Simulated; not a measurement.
# CsGeSe (element-swapped structure): how the settings move a single-point run

How sensitive is a single-point run of CsGeSe (element-swapped structure) to its settings? A reference run comes first, then four runs with altered input.

Method: reference: DFT PBE, plane waves, PAW, scalar-relativistic, no spin polarisation.

### 1 Starting point

The structure is hexagonal, space group P6_3mc (No. 186). The conventional cell has a = 4.916 Å, b = 4.916 Å, c = 8.516 Å, α = 90.00°, β = 90.00°, γ = 120.00°. Around Ge (site symmetry 3m) lie 4 Cs at 2.86 to 3.89 Å and 6 Se at 3.35 to 3.77 Å. Cs (site symmetry 3m) is surrounded by 3 Ge at 2.86 Å and 6 Se at 3.54 to 3.56 Å. Se (site symmetry 3m) is surrounded by 6 Ge at 3.35 to 3.77 Å and 6 Cs at 3.54 to 3.56 Å.

As a file:

```xyz
6
Lattice="2.4579 4.2573 0.0000 -2.4579 4.2573 0.0000 0.0000 0.0000 8.5157" Properties=species:S:1:pos:R:3 pbc="T T T"
Ge   -0.0002    2.8383    3.9019
Ge   -0.0002    5.6762    8.1597
Cs   -0.0002    2.8383    0.0119
Cs   -0.0002    5.6762    4.2697
Se    0.0000    0.0000    2.1289
Se    0.0000    0.0000    6.3867
```

### 2 The reference run

input.yaml reads:

```yaml
crystal:
  lattice:
    - [2.457947, 4.257289, 0.0]
    - [-2.457947, 4.257289, 0.0]
    - [0.0, 0.0, 8.515656]
  atoms:
    - { symbol: Ge, position: [0.3333, 0.3334, 0.4582] }
    - { symbol: Ge, position: [0.6666, 0.6667, 0.9582] }
    - { symbol: Cs, position: [0.3333, 0.3334, 0.0014] }
    - { symbol: Cs, position: [0.6666, 0.6667, 0.5014] }
    - { symbol: Se, position: [0.0, 0.0, 0.25] }
    - { symbol: Se, position: [0.0, 0.0, 0.75] }
  symmetry: { tolerance: 0.0003 }
kpoints:
  mp_grid: { grid: [4, 4, 2], shift: [0, 0, 0] }
magnetization:
  spin_polarized: false
scf:
  occupations: { method: gaussian, width: 0.2427 }
hamiltonian:
  pseudopotentials: { kind: paw }
  xc: pbe
basis:
  ecutwfc: 420
output:
  forces: true
  stress: true
  eigenvalues: true
```

Launch:

```sh
$ dft run input.yaml --threads 1 --pin off --max-ram 2560MiB --backend cpu --events-out ev --progress --plain --runs-dir out
```

The log of the run, shortened:

```text
Warning: the atoms were moved onto the symmetric positions of the space group found under crystal.symmetry.tolerance 3.0e-4 (fractional; no operation is sought that the atoms, as they stand in a round, miss by more than twice it, and no atom is moved by as much as it), and the run uses [...]
Warning: RAYON_NUM_THREADS=1 ignored (pool sized by the plan → 1); use --threads N
[...]
Pseudopotentials: kind: paw
Pseudopotential: Ge, paw, valence charge 14, recommended cutoff 420 eV (normal), Ge.paw
Pseudopotential: Cs, paw, valence charge 9, recommended cutoff 420 eV (normal), Cs.paw
Pseudopotential: Se, paw, valence charge 16, recommended cutoff 420 eV (normal), Se.paw
Functional definition: PBE
[...]
Crystal: 6 atoms, lattice volume = 178.219 Å³
Basis set: ecut = 420 eV, 3479 PW (Γ), exchange–correlation on 72×72×120 points (8 copies of the dense FFT grid, shifted against one another)
Bands: 47, of which v1, the nominal top of the filled ones, is band 39 counted from 1 (38 counted from 0)
Symmetry: 12 space group operations
Space group: P63mc (ITA 186), of the structure as read, at distance tolerance 1.7e-3 Å
k-points: 8 of 32
[...]
SCF iter   1: F=—  HF=-30866.683927 eV  |F-HF|=—  |Δ(HF+E_count)|=         —  Δρ=5.10e-3  dr2=1.21e-1  ethr=1.77e-3  ⟨swp⟩=7.2  Hψ=1462  notcnv=0
[...]
SCF iter   9: F=-30866.663420 eV  HF=-30866.663420 eV  |F-HF|=2.58e-10  |Δ(HF+E_count)|=   3.65e-8  Δρ=2.02e-6  dr2=1.32e-8  ethr=1.28e-10  ⟨swp⟩=7.1  Hψ=1612  notcnv=0
[...]
SCF converged after 9 iterations
Free energy (F): -30866.663420 eV
[...]
E sigma→0 (E₀):  -30866.580981 eV
Entropy (-TS):   -0.164878 eV (-27.480 meV/atom)
Fermi energy:    7.929792 eV
[...]
--- Forces (eV/Å), atoms counted from 1 ---
  atom   1  Ge    -0.00000000    -0.00000000    -1.05066839
  atom   2  Ge     0.00000000     0.00000000    -1.05066839
  atom   3  Cs    -0.00000000    -0.00000000     0.61321443
  atom   4  Cs     0.00000000     0.00000000     0.61321443
  atom   5  Se     0.00000000    -0.00000000     0.43745845
  atom   6  Se     0.00000000     0.00000000     0.43745845
[...]
--- Stress (GPa, compression-positive) ---
        8.033340      -0.000000       0.000000
       -0.000000       8.033340      -0.000000
        0.000000      -0.000000      -2.587627
  P = ⅓ Tr σ = 4.4930 GPa (44.930 kbar)
--- Band table (eV; the first three rows and the last of 8) ---
[...]
```

It took 3.2 s on 1 thread of Intel Xeon 6975P-C (Granite Rapids), shared host; peak memory 0.45 GiB.

### 3 Changed: scf.algorithm direct_min

Edit input.yaml of step 2 so:

```diff
@@ -19,2 +19,3 @@
   occupations: { method: gaussian, width: 0.2427 }
+  algorithm: direct_min
 hamiltonian:
@@ -28 +29,5 @@
   eigenvalues: true
+  write_density: true
+  write_potential: true
+  elf: true
+  volumetric_format: npy
```

Launch:

```sh
$ dft run input.yaml --threads 1 --pin off --max-ram 2560MiB --backend cpu --events-out ev --progress --plain --runs-dir out
```

The log of the run, shortened:

```text
Warning: the atoms were moved onto the symmetric positions of the space group found under crystal.symmetry.tolerance 3.0e-4 (fractional; no operation is sought that the atoms, as they stand in a round, miss by more than twice it, and no atom is moved by as much as it), and the run uses [...]
Warning: RAYON_NUM_THREADS=1 ignored (pool sized by the plan → 1); use --threads N
[...]
Pseudopotentials: kind: paw
Pseudopotential: Ge, paw, valence charge 14, recommended cutoff 420 eV (normal), Ge.paw
Pseudopotential: Cs, paw, valence charge 9, recommended cutoff 420 eV (normal), Cs.paw
Pseudopotential: Se, paw, valence charge 16, recommended cutoff 420 eV (normal), Se.paw
Functional definition: PBE
[...]
Crystal: 6 atoms, lattice volume = 178.219 Å³
Basis set: ecut = 420 eV, 3479 PW (Γ), exchange–correlation on 72×72×120 points (8 copies of the dense FFT grid, shifted against one another)
Bands: 47, of which v1, the nominal top of the filled ones, is band 39 counted from 1 (38 counted from 0)
Symmetry: 12 space group operations
[...]
SCF converged after 6 iterations
Stability not checked: this state was not tested for a lower state beside it, because a direct minimisation reached the state, and no test of it is asked (direct_minimisation; see scf.lower_state_search)
Free energy (F): -30866.663420 eV
[...]
E sigma→0 (E₀):  -30866.580981 eV
Entropy (-TS):   -0.164878 eV (-27.480 meV/atom)
Fermi energy:    7.929794 eV
[...]
--- Forces (eV/Å), atoms counted from 1 ---
  atom   1  Ge    -0.00000000    -0.00000000    -1.05064906
  atom   2  Ge     0.00000000     0.00000000    -1.05064906
  atom   3  Cs    -0.00000000    -0.00000000     0.61320795
  atom   4  Cs     0.00000000     0.00000000     0.61320795
  atom   5  Se     0.00000000     0.00000000     0.43742885
  atom   6  Se    -0.00000000     0.00000000     0.43742885
[...]
--- Stress (GPa, compression-positive) ---
        8.033350      -0.000000      -0.000000
       -0.000000       8.033350       0.000000
        0.000000       0.000000      -2.587574
  P = ⅓ Tr σ = 4.4930 GPa (44.930 kbar)
--- Band table (eV; the first three rows and the last of 8) ---
[...]
```

It took 10 s on 1 thread of Intel Xeon 6975P-C (Granite Rapids), shared host; peak memory 0.51 GiB.

Same state: the changed solver leaves the energy within 0.5 meV/atom.

### 4 Changing settings: dispersion d3bjatm

Edit input.yaml of step 2 so:

```diff
@@ -22,2 +22,3 @@
   xc: pbe
+  dispersion: d3bjatm
 basis:
@@ -28 +29,5 @@
   eigenvalues: true
+  write_density: true
+  write_potential: true
+  elf: true
+  volumetric_format: npy
```

Launch:

```sh
$ dft run input.yaml --threads 1 --pin off --max-ram 2560MiB --backend cpu --events-out ev --progress --plain --runs-dir out
```

The log of the run, shortened:

```text
Warning: the atoms were moved onto the symmetric positions of the space group found under crystal.symmetry.tolerance 3.0e-4 (fractional; no operation is sought that the atoms, as they stand in a round, miss by more than twice it, and no atom is moved by as much as it), and the run uses [...]
Warning: RAYON_NUM_THREADS=1 ignored (pool sized by the plan → 1); use --threads N
[...]
Pseudopotentials: kind: paw
Pseudopotential: Ge, paw, valence charge 14, recommended cutoff 420 eV (normal), Ge.paw
Pseudopotential: Cs, paw, valence charge 9, recommended cutoff 420 eV (normal), Cs.paw
Pseudopotential: Se, paw, valence charge 16, recommended cutoff 420 eV (normal), Se.paw
Functional definition: PBE
[...]
Crystal: 6 atoms, lattice volume = 178.219 Å³
Basis set: ecut = 420 eV, 3479 PW (Γ), exchange–correlation on 72×72×120 points (8 copies of the dense FFT grid, shifted against one another)
Bands: 47, of which v1, the nominal top of the filled ones, is band 39 counted from 1 (38 counted from 0)
Symmetry: 12 space group operations
[...]
k-points: 8 of 32
[...]
SCF iter   1: F=—  HF=-30868.306154 eV  |F-HF|=—  |Δ(HF+E_count)|=         —  Δρ=5.10e-3  dr2=1.21e-1  ethr=1.77e-3  ⟨swp⟩=7.2  Hψ=1462  notcnv=0
[...]
SCF iter   9: F=-30868.285646 eV  HF=-30868.285646 eV  |F-HF|=2.58e-10  |Δ(HF+E_count)|=   3.64e-8  Δρ=2.02e-6  dr2=1.32e-8  ethr=1.28e-10  ⟨swp⟩=11.5  Hψ=2719  notcnv=0
[...]
SCF converged after 9 iterations
Free energy (F): -30868.285646 eV
[...]
E sigma→0 (E₀):  -30868.203207 eV
Entropy (-TS):   -0.164878 eV (-27.480 meV/atom)
Fermi energy:    7.929792 eV
[...]
--- Forces (eV/Å), atoms counted from 1 ---
  atom   1  Ge    -0.00000000    -0.00000000    -1.04346046
  atom   2  Ge     0.00000000     0.00000000    -1.04346046
  atom   3  Cs    -0.00000000    -0.00000000     0.61353436
  atom   4  Cs     0.00000000     0.00000000     0.61353436
  atom   5  Se     0.00000000     0.00000000     0.42993071
  atom   6  Se     0.00000000     0.00000000     0.42993071
[...]
--- Stress (GPa, compression-positive) ---
        6.599743      -0.000000       0.000000
       -0.000000       6.599743       0.000000
        0.000000       0.000000      -3.984852
  P = ⅓ Tr σ = 3.0715 GPa (30.715 kbar)
--- Band table (eV; the first three rows and the last of 8) ---
[...]
```

It took 4.3 s on 1 thread of Intel Xeon 6975P-C (Granite Rapids), shared host; peak memory 0.47 GiB.

The energy moves by -270.4 meV/atom, nearly all of it the dispersion term itself (-270.4 meV/atom); that offset belongs to the model and is no gain or loss of stability; the pressure goes from 4.5 to 3.1 GPa.

### 5 Variant: symmetry.detect false, ecutrho_ratio 12, xc_grid 2, tolerance left out

Edit input.yaml of step 2 so:

```diff
@@ -12,3 +12,3 @@
     - { symbol: Se, position: [0.0, 0.0, 0.75] }
-  symmetry: { tolerance: 0.0003 }
+  symmetry: { detect: false }
 kpoints:
@@ -24,2 +24,4 @@
   ecutwfc: 420
+  ecutrho_ratio: 12
+  xc_grid: 2
 output:
@@ -28 +30,5 @@
   eigenvalues: true
+  write_density: true
+  write_potential: true
+  elf: true
+  volumetric_format: npy
```

Launch:

```sh
$ dft run input.yaml --threads 1 --pin off --max-ram 2560MiB --backend cpu --events-out ev --progress --plain --runs-dir out
```

The log of the run, shortened:

```text
Warning: RAYON_NUM_THREADS=1 ignored (pool sized by the plan → 1); use --threads N
[...]
Pseudopotentials: kind: paw
Pseudopotential: Ge, paw, valence charge 14, recommended cutoff 420 eV (normal), Ge.paw
Pseudopotential: Cs, paw, valence charge 9, recommended cutoff 420 eV (normal), Cs.paw
Pseudopotential: Se, paw, valence charge 16, recommended cutoff 420 eV (normal), Se.paw
Functional definition: PBE
[...]
Crystal: 6 atoms, lattice volume = 178.219 Å³
Basis set: ecut = 420 eV, 3479 PW (Γ), exchange–correlation on 120×120×200 points (8 copies of the dense FFT grid, shifted against one another)
Bands: 47, of which v1, the nominal top of the filled ones, is band 39 counted from 1 (38 counted from 0)
Symmetry: 1 space group operations
k-points: 20 of 32 (time reversal used)
[...]
SCF iter   1: F=—  HF=-30866.683774 eV  |F-HF|=—  |Δ(HF+E_count)|=         —  Δρ=5.15e-3  dr2=1.23e-1  ethr=1.77e-3  ⟨swp⟩=7.8  Hψ=3687  notcnv=0
[...]
SCF iter   9: F=-30866.663377 eV  HF=-30866.663377 eV  |F-HF|=2.61e-8  |Δ(HF+E_count)|=   9.51e-9  Δρ=2.73e-6  dr2=2.82e-8  ethr=1.28e-10  ⟨swp⟩=12.7  Hψ=6948  notcnv=0
[...]
SCF converged after 9 iterations
Free energy (F): -30866.663377 eV
[...]
E sigma→0 (E₀):  -30866.580938 eV
Entropy (-TS):   -0.164878 eV (-27.480 meV/atom)
Fermi energy:    7.929791 eV
[...]
--- Forces (eV/Å), atoms counted from 1 ---
  atom   1  Ge    -0.00021511    -0.00095309    -1.05062430
  atom   2  Ge    -0.00021504     0.00095289    -1.05070828
  atom   3  Cs     0.00029252    -0.00138395     0.61326909
  atom   4  Cs     0.00029253     0.00138379     0.61315988
  atom   5  Se    -0.00007677    -0.00002725     0.43749185
  atom   6  Se    -0.00007717     0.00002643     0.43741908
[...]
--- Stress (GPa, compression-positive) ---
        8.028462      -0.000000      -0.000680
       -0.000000       8.038240      -0.000000
       -0.000680      -0.000000      -2.587602
  P = ⅓ Tr σ = 4.4930 GPa (44.930 kbar)
--- Band table (eV; the first three rows and the last of 20) ---
[...]
```

Wall time 11 s (1 thread of Intel Xeon 6975P-C (Granite Rapids), shared host); peak memory 0.79 GiB.

Changing the use of symmetry and numerical grids hardly moves the energy: 0.0 meV/atom.

### 6 The same system, input altered

Edit input.yaml of step 2 so:

```diff
@@ -18,3 +18,4 @@
 scf:
-  occupations: { method: gaussian, width: 0.2427 }
+  occupations: { method: fixed }
+  max_iter: 50
 hamiltonian:
```

Launch:

```sh
$ dft run input.yaml --threads 1 --pin off --max-ram 2560MiB --backend cpu --events-out ev --progress --plain --runs-dir out
```

The log of the run, shortened:

```text
Warning: the atoms were moved onto the symmetric positions of the space group found under crystal.symmetry.tolerance 3.0e-4 (fractional; no operation is sought that the atoms, as they stand in a round, miss by more than twice it, and no atom is moved by as much as it), and the run uses [...]
Warning: RAYON_NUM_THREADS=1 ignored (pool sized by the plan → 1); use --threads N
[...]
Pseudopotentials: kind: paw
Pseudopotential: Ge, paw, valence charge 14, recommended cutoff 420 eV (normal), Ge.paw
Pseudopotential: Cs, paw, valence charge 9, recommended cutoff 420 eV (normal), Cs.paw
Pseudopotential: Se, paw, valence charge 16, recommended cutoff 420 eV (normal), Se.paw
Functional definition: PBE
[...]
Crystal: 6 atoms, lattice volume = 178.219 Å³
Basis set: ecut = 420 eV, 3479 PW (Γ), exchange–correlation on 72×72×120 points (8 copies of the dense FFT grid, shifted against one another)
Bands: 47, of which v1, the nominal top of the filled ones, is band 39 counted from 1 (38 counted from 0)
Symmetry: 12 space group operations
Space group: P63mc (ITA 186), of the structure as read, at distance tolerance 1.7e-3 Å
k-points: 8 of 32
[...]
SCF iter   1: F=—  HF=-30866.311301 eV  |F-HF|=—  |Δ(HF+E_count)|=         —  Δρ=4.30e-3  dr2=8.52e-2  ethr=1.77e-3  ⟨swp⟩=4.8  Hψ=1253  notcnv=0  defer=42
[...]
SCF iter   8: F=-30866.295478 eV  HF=-30866.295478 eV  |F-HF|=1.39e-9  |Δ(HF+E_count)|=   5.60e-8  Δρ=2.21e-6  dr2=1.30e-8  ethr=1.28e-10  ⟨swp⟩=4.2  Hψ=1396  notcnv=0
WARN: a fill by count may have filled part of one level: at k-index 0 the highest filled band, 7.162057 eV, and the lowest empty band, 7.162057 eV, stand 0.000e0 eV apart, within the solve's uncertainty, 3.162e-4 eV. If they are one level, whatever splits it, however little, can move the [...]
SCF converged after 8 iterations
Free energy (F): -30866.295478 eV
[...]
E sigma→0 (E₀):  -30866.295478 eV
Fermi energy:    8.432540 eV
[...]
--- Forces (eV/Å), atoms counted from 1 ---
  atom   1  Ge    -0.00000000    -0.00000000    -1.05651197
  atom   2  Ge     0.00000000     0.00000000    -1.05651197
  atom   3  Cs    -0.00000000     0.00000000     0.54926365
  atom   4  Cs     0.00000000     0.00000000     0.54926365
  atom   5  Se    -0.00000000    -0.00000000     0.50723036
  atom   6  Se    -0.00000000     0.00000000     0.50723036
[...]
--- Stress (GPa, compression-positive) ---
        8.237594      -0.000000      -0.000000
       -0.000000       8.237594      -0.000000
       -0.000000       0.000000      -1.930343
  P = ⅓ Tr σ = 4.8483 GPa (48.483 kbar)
--- Band table (eV; the first three rows and the last of 8) ---
[...]
```

Wall time 3.5 s (1 thread of Intel Xeon 6975P-C (Granite Rapids), shared host); peak memory 0.45 GiB.

### 7 Checking the result

This run ends as converged, with warnings (band overlap at count, metallic iterate, structure snapped to symmetry). 

Look at the input: scf.occupations.method is fixed; scf.occupations.width is missing. The risk: fixed occupations where they can't hold. It still converged here, which does not make the setting sound.

The way back: set scf.occupations.method to gaussian and scf.occupations.width to 0.2427.

Changing the smearing moves the energy by +47.6 meV/atom (σ→0 values), and the pressure goes from 4.5 to 4.8 GPa. Cost: 8 SCF cycles against 9.

### 8 All runs together

| run | ending | energy change | pressure (GPa) | gap (eV) | force (eV/Å) | cycles | time |
| --- | --- | --- | --- | --- | --- | --- | --- |
| reference | converged | 0 | 4.5 | 0.00 | 1.05 | 9 | 3.2 s |
| 1: scf.algorithm direct_min | converged | 0.0 meV/atom | 4.5 | 0.00 | 1.05 | 6 | 10 s |
| 2: dispersion d3bjatm | converged | -270.4 meV/atom (offset of the dispersion model) | 3.1 | 0.00 | 1.04 | 9 | 4.3 s |
| 3: symmetry.detect false, ecutrho_ratio 12, xc_grid 2, tolerance left out | converged | 0.0 meV/atom | 4.5 | 0.00 | 1.05 | 9 | 11 s |
| 4: occupations.method fixed, width left out | converged | +47.6 meV/atom (σ→0) | 4.8 | 0.00 | 1.06 | 8 | 3.5 s |

Times don't compare one to one where runs were asked for different outputs or read a saved state (see the inputs); cycles may leave out searches for a lower state.

Residual by cycle in the longest SCF loop of each run; runs are numbered as in the table. The quantity is the density residual dr2, in eV.

| cycle | reference | run 1 | run 2 | run 3 | run 4 |
| --- | --- | --- | --- | --- | --- |
| 1 | 0.121 | 0.134 | 0.121 | 0.123 | 0.0852 |
| 2 | 0.0181 | 0.0348 | 0.0181 | 0.0175 | 0.00345 |
| 3 | 0.00133 | 3.3e-4 | 0.00133 | 0.00141 | 0.00113 |
| 4 | 2.7e-4 | 1.1e-5 | 2.7e-4 | 2.6e-4 | 1.1e-4 |
| 5 | 3.5e-5 | 4.5e-8 | 3.5e-5 | 3.2e-5 | 1.0e-5 |
| 6 | 1.3e-5 | 1.2e-9 | 1.3e-5 | 1.2e-5 | 6.9e-7 |
| 7 | 2.7e-6 | - | 2.7e-6 | 2.1e-6 | 1.3e-7 |
| 8 | 2.5e-7 | - | 2.5e-7 | 2.0e-7 | 1.3e-8 |
| 9 | 1.3e-8 | - | 1.3e-8 | 2.8e-8 | - |

**Reading.** Run 4 forced a fixed filling on bands that overlap, as the log warns, so it is not on the ground state.

Caveats on the reference run: its mesh is coarse for a cell with so small a gap or none; the structure is made up and not relaxed.
